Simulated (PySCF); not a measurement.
**TlF (SMILES [F][Tl]) at 6 levels**

Wanted: a comparison of 6 runs (B3LYP/def2-TZVPPD, M06-2X/def2-TZVPPD, PBE0/def2-TZVPPD, wB97M-V/def2-TZVPPD, wB97X/def2-TZVPPD, SCS-MP2/def2-TZVPPD) of TlF. Input form: a Python script.

The calculation is run with PySCF 2.14.0.

2 further runs of the same task are left out: 2 set aside as unsound or not needed.

## 1. The molecule

TlF: 2 atoms, total charge 0, spin state singlet. SMILES: `[F][Tl]`. The F1–Tl2 distance was set to 2.710 Å, away from the relaxed value.

Bond lengths: F1–Tl2 2.710 Å.

## 2. The energy at B3LYP/def2-TZVPPD (core potential) (run 1)

The input, input.py:

```python
from pyscf import gto, dft

mol = gto.M(
    atom='''
F    0.000000   0.000000  -0.625362
Tl   0.000000   0.000000   2.084438
''',
    charge=0,
    verbose=3,
    basis='def2-tzvppd',
    max_memory=1860,
    ecp={'Tl': 'def2-svp'},
)

myscf = dft.RKS(mol, xc='b3lyp')
myscf.grids.level = 5
myscf.conv_tol = 1e-10
myscf.kernel()
if not myscf.converged:
    myscf = myscf.newton().run(myscf.mo_coeff, myscf.mo_occ)

energy = myscf.e_tot
print('E = %.10f Eh' % energy)
```

The run is started by

```sh
$ OMP_NUM_THREADS=1 python input.py
```

The program printed:

```text
converged SCF energy = -272.491617149054
E = -272.4916171491 Eh
```

Wall time 9 s (1 thread of Arm Neoverse V1, shared host); peak memory 0.45 GiB.

## 3. A single-point energy at M06-2X/def2-TZVPPD (core potential) (run 2)

The input, mol.xyz:

```xyz
2
FTl
F      0.000000     0.000000    -0.625362
Tl     0.000000     0.000000     2.084438
```

The input, job.py:

```python
from pyscf import gto, dft

mol = gto.M(
    atom='mol.xyz',
    verbose=3,
    max_memory=1860,
    charge=0,
    ecp={'Tl': 'def2-svp'},
    spin=0,
    basis='def2-tzvppd',
)

mf = dft.RKS(mol)
mf.xc = 'm06-2x'
mf.conv_tol = 1e-10
mf.grids.level = 5
mf.kernel()
if not mf.converged:
    mf = mf.newton().run(mf.mo_coeff, mf.mo_occ)

energy = mf.e_tot
print(f'total energy: {energy:.8f} hartree')
```

The run is started by

```sh
$ OMP_NUM_THREADS=1 python job.py
```

The program printed:

```text
converged SCF energy = -272.266165316637
total energy: -272.26616532 hartree
```

It took 18 s on 1 thread of Arm Neoverse V1, shared host; peak memory 0.51 GiB.

Runs 3 to 5 aren't shown in full; the table further down has their settings and results.

## 4. A single-point energy at SCS-MP2/def2-TZVPPD (core potential) (run 6)

The input, calc.py:

```python
from pyscf import gto, mp

mol = gto.M(
    atom='F 0.000000 0.000000 -0.625362; Tl 0.000000 0.000000 2.084438',
    ecp={'Tl': 'def2-svp'},
    max_memory=1860,
    verbose=4,
    basis='def2-tzvppd',
)

mf = mol.RHF()
mf.conv_tol = 1e-10
mf.kernel()
if not mf.converged:
    mf = mf.newton().run(mf.mo_coeff, mf.mo_occ)

pt = mp.MP2(mf, frozen=5).run()
energy = mf.e_tot + 1.2 * pt.e_corr_os + pt.e_corr_ss / 3
print('E(%s) = %.9f' % ('SCS-MP2', energy))
```

The run is started by

```sh
$ OMP_NUM_THREADS=1 python calc.py
```

The program printed:

```text
PySCF version 2.14.0

[INPUT] num. atoms = 2
[INPUT] num. electrons = 30
[INPUT] charge = 0
[INPUT] spin (= nelec alpha-beta = 2S) = 0
[INPUT] symmetry False subgroup None
[INPUT] Mole.unit = angstrom
[INPUT] Symbol           X                Y                Z      unit          X                Y                Z       unit  Magmom
[INPUT]  1 F      0.000000000000   0.000000000000  -0.625362000000 AA    0.000000000000   0.000000000000  -1.181762908710 Bohr   0.0
[INPUT]  2 Tl     0.000000000000   0.000000000000   2.084438000000 AA    0.000000000000   0.000000000000   3.939016943636 Bohr   0.0

nuclear repulsion = 36.9084407941103
number of shells = 32
number of NR pGTOs = 152
number of NR cGTOs = 96
basis = def2-tzvppd
ecp = {'Tl': 'def2-svp'}

[... 41 lines left out ...]
converged SCF energy = -271.003088063029
[... 1 line left out ...]
******** <class 'pyscf.mp.mp2.RMP2'> ********
nocc = 10, nmo = 91
frozen orbitals 5
E(RMP2) = -271.632297456847  E_corr = -0.629209393818052
E(SCS-RMP2) = -271.58748360331  E_corr = -0.584395540281225
E_corr(same-spin) = -0.196910460346659
E_corr(oppo-spin) = -0.432298933471393
E(SCS-MP2) = -271.587483603
```

Wall time 2.6 s (1 thread of Arm Neoverse V1, shared host); peak memory 0.23 GiB.

## 5. All runs side by side

```csv
run,level,nlc grid,integration grid,energy (Eh),dipole moment (D) of the reference,HOMO energy (eV),LUMO energy (eV),wall time
1,B3LYP/def2-TZVPPD (core potential),–,5,-272.491617,8.18,-6.76,-2.69,9 s
2,M06-2X/def2-TZVPPD (core potential),–,5,-272.266165,8.85,-8.60,-1.77,18 s
3,PBE0/def2-TZVPPD (core potential),–,5,-272.321815,8.27,-6.94,-2.38,8.7 s
4,wB97M-V/def2-TZVPPD (core potential),1,5,-272.314802,8.50,-9.41,-0.91,35 s
5,wB97X/def2-TZVPPD (core potential),–,5,-272.431872,8.51,-9.44,-0.65,16 s
6,SCS-MP2/def2-TZVPPD (core potential),–,–,-271.587484,9.16,-10.94,-0.21,2.6 s
```

## 6. Results

| quantity | value |
| --- | --- |
| run 6: total energy | -271.58748 Eh |
| run 6: dipole moment (Hartree–Fock density) | 9.16 D |
| run 6: HOMO energy (Hartree–Fock orbitals) | -10.94 eV |
| run 6: LUMO energy (Hartree–Fock orbitals) | -0.21 eV |
| run 6: HOMO–LUMO gap (Hartree–Fock orbitals) | 10.73 eV |
| run 6: correlation energy (5 core orbitals frozen) | -584.4 mEh |

**Reading.** Over runs 1, 2, 3, 4, 5 the dipole moment (its size) runs from 8.18 D (B3LYP/def2-TZVPPD) to 8.85 D (M06-2X/def2-TZVPPD). Over runs 1, 2, 3, 4, 5 the HOMO–LUMO gap runs from 4.07 eV (B3LYP/def2-TZVPPD) to 8.79 eV (wB97X/def2-TZVPPD). Totals of different functionals can't be ranked against each other. All runs together took 89 s, the longest 35 s.
